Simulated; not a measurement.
# OH on Cu(110): molecular dynamics

Aim: see how the atoms of the slab or sheet move when hot. The start is relaxed first. Runs: 140 steps of 0.5 fs under a Nosé-Hoover thermostat at 700 K; 230 steps of 0.5 fs under a Nosé-Hoover thermostat at 1400 K. The slab cell is 3×2, 3 layers thick, and the adsorbate is set down on it by hand.

Program: an electronic-structure code. Level of theory: DFT PBEsol, plane waves, PAW, scalar-relativistic, no spin polarisation. These are calculated values, not measurements.

## 1. The starting structure

The cell holds 20 atoms (Cu18HO): a = 10.830 Å, b = 5.105 Å, c = 14.553 Å, α = 90.00°, β = 90.00°, γ = 90.00°.

Structure file:

```xyz
20
Lattice="10.8300 0.0000 0.0000 0.0000 5.1053 0.0000 0.0000 0.0000 14.5527" Properties=species:S:1:pos:R:3 pbc="T T T"
Cu    0.0000    0.0000    1.0000
Cu    3.6100    0.0000    1.0000
Cu    7.2200    0.0000    1.0000
Cu    0.0000    2.5527    1.0000
Cu    3.6100    2.5527    1.0000
Cu    7.2200    2.5527    1.0000
Cu    1.8050    1.2763    2.2763
Cu    5.4150    1.2763    2.2763
Cu    9.0250    1.2763    2.2763
Cu    1.8050    3.8290    2.2763
Cu    5.4150    3.8290    2.2763
Cu    9.0250    3.8290    2.2763
Cu    0.0000    0.0000    3.5527
Cu    3.6100    0.0000    3.5527
Cu    7.2200    0.0000    3.5527
Cu    0.0000    2.5527    3.5527
Cu    3.6100    2.5527    3.5527
Cu    7.2200    2.5527    3.5527
O     3.7062    2.4971    5.5827
H     3.4592    2.3268    6.5127
```

## 2. Relaxing the start

File input.yaml:

```yaml
accuracy: low
crystal:
  lattice:
    - [10.83, 0.0, 0.0]
    - [0.0, 5.105311, 0.0]
    - [0.0, 0.0, 14.552655]
  atoms:
    - { symbol: Cu, position: [0.0, 0.0, 0.068716] }
    - { symbol: Cu, position: [0.3333333, 0.0, 0.068716] }
    - { symbol: Cu, position: [0.6666667, 0.0, 0.068716] }
    - { symbol: Cu, position: [0.0, 0.5, 0.068716] }
    - { symbol: Cu, position: [0.3333333, 0.5, 0.068716] }
    - { symbol: Cu, position: [0.6666667, 0.5, 0.068716] }
    - { symbol: Cu, position: [0.1666667, 0.25, 0.1564201] }
    - { symbol: Cu, position: [0.5, 0.25, 0.1564201] }
    - { symbol: Cu, position: [0.8333333, 0.25, 0.1564201] }
    - { symbol: Cu, position: [0.1666667, 0.75, 0.1564201] }
    - { symbol: Cu, position: [0.5, 0.75, 0.1564201] }
    - { symbol: Cu, position: [0.8333333, 0.75, 0.1564201] }
    - { symbol: Cu, position: [0.0, 0.0, 0.2441242] }
    - { symbol: Cu, position: [0.3333333, 0.0, 0.2441242] }
    - { symbol: Cu, position: [0.6666667, 0.0, 0.2441242] }
    - { symbol: Cu, position: [0.0, 0.5, 0.2441242] }
    - { symbol: Cu, position: [0.3333333, 0.5, 0.2441242] }
    - { symbol: Cu, position: [0.6666667, 0.5, 0.2441242] }
    - { symbol: O, position: [0.3422116, 0.4891183, 0.3836176] }
    - { symbol: H, position: [0.3194046, 0.4557673, 0.4475235] }
basis:
  ecutwfc: 420.0
kpoints:
  mp_grid: { grid: [1, 2, 1] }
hamiltonian:
  xc: pbesol
  pseudopotentials: { kind: paw, paw: { folder: soft_1 } }
scf:
  occupations: { method: fermi_dirac, width: 0.15 }
  lower_state_search: "off"
relax:
  f_tol: 0.08
  max_steps: 25
  adjacent_minimum: "off"
  constraints: [{ sites: [0, 1, 2, 3, 4, 5] }]
output:
  write_density: true
  write_potential: true
  elf: true
  volumetric_format: npy
```

Run with:

```
> dft run input.yaml --threads 2 --pin off --max-ram 5120MiB --backend cpu --events-out ev --progress --plain --runs-dir out
```

Output, shortened:

```text
Warning: <dir> the record states the generating functional pbe (its physics header spells it `PBE`), which answers neither for hamiltonian.xc's functional nor for the pbesol family's — results may be inconsistent (PPs are generated against a specific XC)
[...]
Warning: RAYON_NUM_THREADS=2 ignored (pool sized by the plan → 2); use --threads N
band count auto-derived: 216 (N_el = 349.0; filled up to band 175; 210 by the electrons, moments and atoms)
[...]
Pseudopotentials: kind: paw
Pseudopotential: Cu, paw, valence charge 19, recommended cutoff 420 eV (normal), <dir>
Pseudopotential: O, paw, valence charge 6, recommended cutoff 420 eV (normal), <dir>
Pseudopotential: H, paw, valence charge 1, recommended cutoff 420 eV (normal), <dir>
Functional definition: PBEsol
[...]
Crystal: 20 atoms, lattice volume = 804.624 Å³
[...]
relax step   7: F+E_penalty+E_count = -119160.55468028 eV  Δ(F+E_penalty+E_count) = -2.101e-1 eV  max|allowed force component| = 5.337e-1 eV/Å  Δτ_max = 0.1948 Å  (6 SCF iters, dr2 threshold 1.00e-4 eV, accepted)
[...]
relax step  10: F+E_penalty+E_count = -119160.86458737 eV  Δ(F+E_penalty+E_count) = -5.402e-2 eV  max|allowed force component| = 2.589e-1 eV/Å  Δτ_max = 0.1802 Å  (7 SCF iters, dr2 threshold 1.00e-4 eV, accepted)
[...]
relax step  13: F+E_penalty+E_count = -119160.89876031 eV  Δ(F+E_penalty+E_count) = -3.887e-6 eV  max|allowed force component| = 4.764e-2 eV/Å  Δτ_max = 0.0000 Å  (5 SCF iters, accepted)
[...]
relax step  14: F+E_penalty+E_count = -119160.90263635 eV  Δ(F+E_penalty+E_count) = -3.876e-3 eV  max|allowed force component| = 2.763e-1 eV/Å  Δτ_max = 0.1972 Å  (10 SCF iters, accepted)
[...]
relax step  15: F+E_penalty+E_count = -119160.90557260 eV  Δ(F+E_penalty+E_count) = -2.936e-3 eV  max|allowed force component| = 3.576e-2 eV/Å  Δτ_max = 0.0710 Å  (5 SCF iters, dr2 threshold 7.63e-5 eV, accepted)
```

## 3. The output, continued: start relaxed

Output, continued:

```text
preconditioner: auto → LDOS  [insulator: Δε(μ)=0.544 eV  Ē_g=8.092 eV  σ=0.150 eV  W_gap=0.57  n_scr=172 (ndim 8)  ℏωp=18.7 eV  f_vac=0.632  D(μ)=5.67/eV (n_scr^D=14)  ε∞_Penn≈6.4  β→1.0]
relax step  16: F+E_penalty+E_count = -119160.90559967 eV  Δ(F+E_penalty+E_count) = -2.707e-5 eV  max|allowed force component| = 3.422e-2 eV/Å  Δτ_max = 0.0000 Å  (5 SCF iters, accepted)
NSCF: frozen V_eff on 2 k-points
the band table was solved once a step of the walk had ended and its energy, with any forces and stress, was formed, with the checks that follow a solve (1854 applications of the Hamiltonian). They found nothing against the state; the energy, forces and stress were not computed again (output.eigenvalues in the input reference)
WARN: The output density's exchange-correlation potential varies sharply where the density is thin. Do not read a vacuum level from v_tot or v_xc, or from such a field of the output density. On a cell that repeats whose density bears no net charge and no dipole along the vacuum's axis use v_es (v_loc + v_h of the components); under efield.dipole_correction with no amplitude use v_es + v_field, which holds any external_charges[].barrier, or the levels of the report's work_function block, which leave it out; under a non-zero efield.amplitude the vacuum is tilted and has no level; on a cell that repeats and bears such a dipole with no correction it is tilted too, and efield.dipole_correction with no amplitude gives each side of its ramp a level where efield: is served; in a cell that repeats whose density bears a net charge (total_charge, or a fill off its count) it is curved and has none; of a slab under crystal.periodic whose density bears no net charge use v_es, which has a level on each side, short of where the two are joined; of another it falls or rises all the way out and has none; of a slab beside external_charges read slab_vacuum_level instead, which it has where they leave it neutral. The grid or the basis barely resolves most such structure, and the values can differ between equally converged runs; as a rule a tighter scf.convergence.dr2_threshold does not remove it. Where the density itself ripples (under the LDA too) a higher basis.ecutwfc lessens it. The files hold the spikes' plane waves up to the density's cutoff. Files: v_tot_of_output_density and the like, and their columns of v_z.tsv (output.write_potential); v_xc_of_output_density and the like, and their columns of v_comp_z.tsv (output.write_potential_components). Measured: with its Gaussian average of σ = 0.25 Å subtracted twice, the exchange-correlation potential is over 0.1 eV at 43 of the grid points where the equally averaged density (valence and model cores) is under 1e-3 e/Å³, and 0.155 eV at the most among them, at an averaged density of 4.6e-7 e/Å³. The input density's (outcome.potential() and, of a run that writes arrays, v_tot and v_xc) is over 0.1 eV, so measured, at 42 points of its own thin density, 0.162 eV at the most. See output.write_potential in the manual, Limitations
Free energy (F): -119160.905600 eV
Harris-Foulkes:  -119160.905600 eV  (|F-HF|=2.94e-8)
Internal energy: -119160.456996 eV  (E = F + TS)
E sigma→0 (E₀):  -119160.681298 eV
Entropy (-TS):   -0.448604 eV (-22.430 meV/atom)
Fermi energy:    1.209389 eV
--- Per-component energies (eV) ---
  E_band       = -11789.645191
  E_kinetic    = 4882.687135
  E_local      = -354478.642807  (includes V_loc(G=0)·N_el)
  E_nonlocal   = 16164.096424
[...]
  E_hartree    = 168383.365799
  E_xc         = -1288.869668
  E_vxc        = -1668.480090  (∫ρ·V_xc dr)
  E_paw        = -32225.201838  (= ΣΔE_a)
  E_vpaw       = -13456.029967  (= ΣTr[D̂ρ^β])
  E_aug_tail   = 0.016685  (compensation charges beyond the density's cutoff)
  E_ewald      = 79398.344338
  E_core_change = 3.746936  (= ΣΔE_core)
  E_smearing   = -0.448604  (= −TS)
  E_closure    = -0.000000  (closes the sum)
  Σ components = -119160.905600   (vs F -119160.905600, Δ=0.00e0)
--- Forces (eV/Å), atoms counted from 1 ---
  atom   1  Cu    -0.08796651    -0.02109754    -0.09274233
  atom   2  Cu    -0.02391666     0.07917331     0.27314368
  atom   3  Cu     0.11770374    -0.02903364    -0.17578140
  atom   4  Cu    -0.08790965     0.01937379    -0.09214434
  atom   5  Cu    -0.02448811    -0.08121171     0.27583931
  atom   6  Cu     0.11810937     0.02707873    -0.17659539
  atom   7  Cu    -0.00038594     0.00082936     0.00069189
  atom   8  Cu    -0.00522434    -0.00038745     0.00227202
  atom   9  Cu    -0.00082323     0.00035817     0.00062313
  atom  10  Cu     0.01006253     0.00018892     0.00288586
  atom  11  Cu    -0.00689439     0.00093259     0.00487095
  atom  12  Cu    -0.00051760    -0.00014189     0.00008275
  atom  13  Cu    -0.00124425     0.00161705    -0.00169053
  atom  14  Cu    -0.00563713     0.00018502     0.00432575
  atom  15  Cu    -0.00069810     0.00101914    -0.00286106
  atom  16  Cu    -0.00138975    -0.00122169    -0.00235809
  atom  17  Cu    -0.00615659     0.00034525     0.00303918
  atom  18  Cu    -0.00085149    -0.00095237    -0.00189196
  atom  19  O     -0.02595593     0.00132384     0.01121267
  atom  20  H      0.03421558     0.00160251    -0.03292116
  max |Σ_I F_I| component: 3.16e-5 eV/Å
--- Band table (eV) ---
  k-point 0: bands = ["-111.2927", "-111.2703", "-111.2650", "-111.2379", "-111.2376", "-111.2127", "-110.9473", "-110.9424", "-110.8682", "-110.8633", "-110.8556", "-110.8524", "-110.8507", "-110.8497", "-110.8490", "-110.8471", "-110.8449", "-110.8441", "-68.8760", "-68.8512", "-68.8437", "-68.8378", "-68.8330", "-68.8282", "-68.8017", "-68.7968", "-68.7913", "-68.7761", "-68.7740", "-68.7696", "-68.7608", "-68.7216", "-68.7138", "-68.6980", "-68.6826", "-68.6587", "-68.5912", "-68.5365", "-68.5050", "-68.4977", "-68.4865", "-68.4839", "-68.4731", "-68.4719", "-68.4701", "-68.4486", "-68.4411", "-68.4311", "-68.4286", "-68.4162", "-68.4126", "-68.4114", "-68.3915", "-68.3875", "-68.3797", "-68.3756", "-68.3752", "-68.3733", "-68.3715", "-68.3701", "-68.3685", "-68.3641", "-68.3618", "-68.3577", "-68.3544", "-68.3501", "-68.3332", "-68.3282", "-68.2991", "-68.2948", "-68.2919", "-68.2876", "-18.5610", "-6.9247", "-6.3788", "-5.6721", "-5.4876", "-3.7823", "-3.7067", "-3.6608", "-3.6000", "-3.5536", "-3.4636", "-3.3510", "-3.3231", "-3.2716", "-3.2514", "-3.1881", "-3.1483", "-3.1471", "-2.9353", "-2.7905", "-2.7222", "-2.6611", "-2.5705", "-2.5549", "-2.5454", "-2.4962", "-2.4662", "-2.4180", "-2.3939", "-2.3761", "-2.2552", "-2.1995", "-2.1222", "-2.0811", "-2.0702", "-2.0533", "-1.9667", "-1.8946", "-1.8809", "-1.8228", "-1.8061", "-1.7931", "-1.7780", "-1.7733", "-1.7409", "-1.7311", "-1.6927", "-1.6707", "-1.5819", "-1.5485", "-1.5317", "-1.5248", "-1.4972", "-1.4929", "-1.4835", "-1.3184", "-1.3086", "-1.2909", "-1.2194", "-1.1650", "-1.0970", "-1.0811", "-1.0693", "-1.0688", "-1.0225", "-1.0061", "-0.9878", "-0.9768", "-0.9680", "-0.9270", "-0.8990", "-0.8420", "-0.8300", "-0.8282", "-0.8059", "-0.7866", "-0.7278", "-0.6754", "-0.6427", "-0.6369", "-0.6214", "-0.5907", "-0.5772", "-0.5694", "-0.5624", "-0.5476", "-0.5465", "-0.4981", "-0.4926", "-0.4878", "-0.4638", "-0.4447", "-0.4019", "-0.3891", "-0.3592", "-0.3452", "-0.2576", "0.0400", "0.1755", "0.3141", "0.4643", "0.6579", "1.2754", "1.2782", "1.6090", "1.8977", "1.9353", "1.9476", "2.2536", "2.9866", "3.0695", "3.4207", "3.7589", "4.2932", "4.6160", "4.9406", "5.2271", "5.4651", "5.4790", "5.9715", "6.2406", "6.3979", "6.4982", "6.5648", "6.5823", "6.7083", "6.7914", "6.9258", "7.0338", "7.2485", "7.3916", "7.8856", "8.2337", "8.2660", "8.2728", "8.5020", "9.0682", "9.1217", "9.2997", "9.4426", "9.5711", "9.6009", "9.6876", "9.7359"]
  k-point 1: bands = ["-111.2926", "-111.2685", "-111.2668", "-111.2380", "-111.2374", "-111.2129", "-110.9449", "-110.9448", "-110.8658", "-110.8657", "-110.8532", "-110.8530", "-110.8507", "-110.8487", "-110.8474", "-110.8472", "-110.8466", "-110.8465", "-68.8612", "-68.8424", "-68.8340", "-68.8279", "-68.8240", "-68.8187", "-68.8178", "-68.8166", "-68.7969", "-68.7941", "-68.7731", "-68.7724", "-68.7607", "-68.7203", "-68.7149", "-68.6977", "-68.6826", "-68.6587", "-68.5644", "-68.5639", "-68.4776", "-68.4764", "-68.4717", "-68.4716", "-68.4693", "-68.4691", "-68.4591", "-68.4587", "-68.4564", "-68.4562", "-68.4496", "-68.4351", "-68.4140", "-68.4136", "-68.3894", "-68.3892", "-68.3774", "-68.3773", "-68.3737", "-68.3735", "-68.3720", "-68.3717", "-68.3670", "-68.3655", "-68.3599", "-68.3597", "-68.3524", "-68.3522", "-68.3313", "-68.3301", "-68.2970", "-68.2969", "-68.2898", "-68.2897", "-18.5578", "-6.3442", "-5.5296", "-5.4433", "-4.6140", "-4.4977", "-4.4609", "-4.3855", "-3.4415", "-3.2837", "-2.9729", "-2.9719", "-2.9571", "-2.9274", "-2.8840", "-2.8648", "-2.7137", "-2.7104", "-2.6936", "-2.6821", "-2.5989", "-2.5969", "-2.5767", "-2.5693", "-2.5480", "-2.5276", "-2.5165", "-2.5106", "-2.4037", "-2.3835", "-2.3134", "-2.2951", "-2.2801", "-2.2492", "-2.2078", "-2.1280", "-2.0792", "-2.0582", "-2.0451", "-2.0447", "-1.7771", "-1.7723", "-1.7666", "-1.7480", "-1.6865", "-1.6784", "-1.6682", "-1.6562", "-1.6401", "-1.6320", "-1.6159", "-1.6042", "-1.5929", "-1.5186", "-1.5168", "-1.5121", "-1.4567", "-1.4149", "-1.4047", "-1.3985", "-1.3678", "-1.3664", "-1.3451", "-1.3155", "-1.2857", "-1.2514", "-1.2286", "-1.0834", "-1.0568", "-1.0410", "-1.0249", "-1.0241", "-1.0179", "-1.0166", "-0.9995", "-0.9919", "-0.9902", "-0.9844", "-0.8912", "-0.8087", "-0.7991", "-0.7955", "-0.7772", "-0.7720", "-0.7483", "-0.6806", "-0.6659", "-0.6529", "-0.6380", "-0.5917", "-0.5617", "-0.5536", "-0.5340", "-0.4852", "-0.4820", "-0.4574", "-0.4518", "-0.4093", "-0.3661", "0.0806", "0.5508", "0.7314", "1.5510", "1.5670", "1.8552", "1.8562", "1.9659", "2.0382", "2.0428", "2.6595", "3.7725", "3.8038", "4.7448", "4.7770", "5.1077", "5.1296", "5.3035", "5.5576", "5.6883", "6.4547", "6.5293", "6.6443", "6.8666", "6.9185", "7.0243", "7.2032", "7.7724", "7.8816", "7.9662", "8.0876", "8.2088", "8.2136", "8.2643", "8.2672", "8.3040", "8.4960", "9.1284", "9.3943", "9.4192", "9.5482", "9.5680", "9.6922", "9.6969", "9.7437"]
--- Relaxed structure (16 steps of the walk, 16 accepted, 0 SCFs on fresh bases) ---
  F+E_penalty+E_count = -119160.90559967 eV   max|allowed force component| = 3.422e-2 eV/Å
  atoms:
    - { symbol: Cu, position: [0.0, 0.0, 0.068716] }
    - { symbol: Cu, position: [0.33333330000000005, 0.0, 0.068716] }
    - { symbol: Cu, position: [0.6666667, 0.0, 0.068716] }
    - { symbol: Cu, position: [0.0, 0.5000000000000001, 0.068716] }
    - { symbol: Cu, position: [0.33333330000000005, 0.5000000000000001, 0.068716] }
    - { symbol: Cu, position: [0.6666667, 0.5000000000000001, 0.068716] }
    - { symbol: Cu, position: [0.1647061974546456, 0.24985956644147517, 0.14697813745236973] }
    - { symbol: Cu, position: [0.50220695196985, 0.24988790417224288, 0.14562371190421586] }
    - { symbol: Cu, position: [0.8326675349933094, 0.24990897929899436, 0.14808002537124051] }
    - { symbol: Cu, position: [0.1677205907467823, 0.7498483028545312, 0.15132534736137038] }
    - { symbol: Cu, position: [0.49908538062340446, 0.749815215837591, 0.14892453624274218] }
    - { symbol: Cu, position: [0.8325765825007571, 0.7499282994315146, 0.14867179487232643] }
    - { symbol: Cu, position: [-0.0029686314668046295, 0.00030457416538919545, 0.23214223778998114] }
    - { symbol: Cu, position: [0.33717106414021986, -0.006402927564210557, 0.23553961780102572] }
    - { symbol: Cu, position: [0.6670373125508003, -0.0001364766953484561, 0.23210077887909555] }
    - { symbol: Cu, position: [-0.002964415125476843, 0.4993802731341566, 0.23214989042403505] }
    - { symbol: Cu, position: [0.3371220474975348, 0.5056240852803857, 0.2355914525195981] }
    - { symbol: Cu, position: [0.6670571074807932, 0.4998623579560458, 0.23209287160074446] }
    - { symbol: O, position: [0.31617159206143824, 0.24946297542328308, 0.3310259223739207] }
    - { symbol: H, position: [0.22996365655688672, 0.24924472190786354, 0.3507475425517055] }
```

Wall time 2.6 min (2 threads of Intel Xeon Platinum 8488C (Sapphire Rapids), shared host); peak memory 1.8 GiB.

Step by step:

```tsv
step	energy from step 1 (eV/cell)	largest force component (eV/Å)
1	0.0000	1.7336
2	-0.4691	1.2979
3	-0.7711	1.1400
4	-0.8951	0.6233
5	-1.0130	0.7139
6	-1.1757	0.5837
7	-1.3858	0.5337
8	-1.5625	0.4577
9	-1.6416	0.5376
10	-1.6957	0.2589
11	-1.7148	0.1981
12	-1.7298	0.0476
13	-1.7298	0.0476
14	-1.7337	0.2763
15	-1.7366	0.0358
16	-1.7367	0.0342
```

Step 1 is the start. Steps 13, 16 solve the same geometry again. 6 atoms are held fixed.

Largest move: H20, 2.01 Å.

## 4. Run 1

140 steps of 0.5 fs under a Nosé-Hoover thermostat at 700 K, from the relaxed start.

File input.yaml:

```yaml
accuracy: low
crystal:
  lattice:
    - [10.83, 0.0, 0.0]
    - [0.0, 5.105311, 0.0]
    - [0.0, 0.0, 14.552655]
  atoms:
    - { symbol: Cu, position: [0.0, 0.0, 0.068716] }
    - { symbol: Cu, position: [0.3333333, 0.0, 0.068716] }
    - { symbol: Cu, position: [0.6666667, 0.0, 0.068716] }
    - { symbol: Cu, position: [0.0, 0.5, 0.068716] }
    - { symbol: Cu, position: [0.3333333, 0.5, 0.068716] }
    - { symbol: Cu, position: [0.6666667, 0.5, 0.068716] }
    - { symbol: Cu, position: [0.1647062, 0.24985957, 0.14697814] }
    - { symbol: Cu, position: [0.50220695, 0.2498879, 0.14562371] }
    - { symbol: Cu, position: [0.83266753, 0.24990898, 0.14808003] }
    - { symbol: Cu, position: [0.16772059, 0.7498483, 0.15132535] }
    - { symbol: Cu, position: [0.49908538, 0.74981522, 0.14892454] }
    - { symbol: Cu, position: [0.83257658, 0.7499283, 0.14867179] }
    - { symbol: Cu, position: [-0.00296863, 0.00030457, 0.23214224] }
    - { symbol: Cu, position: [0.33717106, -0.00640293, 0.23553962] }
    - { symbol: Cu, position: [0.66703731, -0.00013648, 0.23210078] }
    - { symbol: Cu, position: [-0.00296442, 0.49938027, 0.23214989] }
    - { symbol: Cu, position: [0.33712205, 0.50562409, 0.23559145] }
    - { symbol: Cu, position: [0.66705711, 0.49986236, 0.23209287] }
    - { symbol: O, position: [0.31617159, 0.24946298, 0.33102592] }
    - { symbol: H, position: [0.22996366, 0.24924472, 0.35074754] }
basis:
  ecutwfc: 420.0
kpoints:
  mp_grid: { grid: [1, 2, 1] }
hamiltonian:
  xc: pbesol
  pseudopotentials: { kind: paw, paw: { folder: soft_1 } }
scf:
  occupations: { method: fermi_dirac, width: 0.15 }
  lower_state_search: "off"
md:
  timestep: 0.5
  n_steps: 140
  ensemble: nvt_nose_hoover
  temperature: 700.0
  initial_velocities: maxwell_boltzmann
  seed: 88409
  nose_hoover: { tau: 200.0, chain_length: 1 }
  constraints: [{ sites: [0, 1, 2, 3, 4, 5] }]
```

Run with:

```
> dft run input.yaml --threads 2 --pin off --max-ram 5120MiB --backend cpu --events-out ev --progress --plain --runs-dir out
```

Output, shortened:

```text
Warning: md: disabling space-group detection — thermal motion breaks the input geometry's symmetry, so no spatial operation reduces the k-mesh or symmetrises the density; time reversal is kept, so that k and −k are solved as one point where they differ and the mesh holds both, and exact [...]
Warning: <dir> the record states the generating functional pbe (its physics header spells it `PBE`), which answers neither for hamiltonian.xc's functional nor for the pbesol family's — results may be inconsistent (PPs are generated against a specific XC)
[...]
Warning: RAYON_NUM_THREADS=2 ignored (pool sized by the plan → 2); use --threads N
[...]
md step    18: t =     9.00 fs  T =   645.9 K  F+E_penalty+E_count = -119160.80766915 eV  E_kin = 1.168882 eV  conserved = -119159.63883321 eV  (4 SCF iters)
[...]
md step    27: t =    13.50 fs  T =   593.3 K  F+E_penalty+E_count = -119160.71222320 eV  E_kin = 1.073586 eV  conserved = -119159.63881331 eV  (4 SCF iters)
[...]
md step    36: t =    18.00 fs  T =   534.3 K  F+E_penalty+E_count = -119160.60521841 eV  E_kin = 0.966848 eV  conserved = -119159.63882587 eV  (3 SCF iters)
md step    37: t =    18.50 fs  T =   527.1 K  F+E_penalty+E_count = -119160.59220545 eV  E_kin = 0.953907 eV  conserved = -119159.63879650 eV  (4 SCF iters)
md step    38: t =    19.00 fs  T =   518.8 K  F+E_penalty+E_count = -119160.57700127 eV  E_kin = 0.938832 eV  conserved = -119159.63871136 eV  (5 SCF iters)
```

(Part 1 of 3 ends here.)
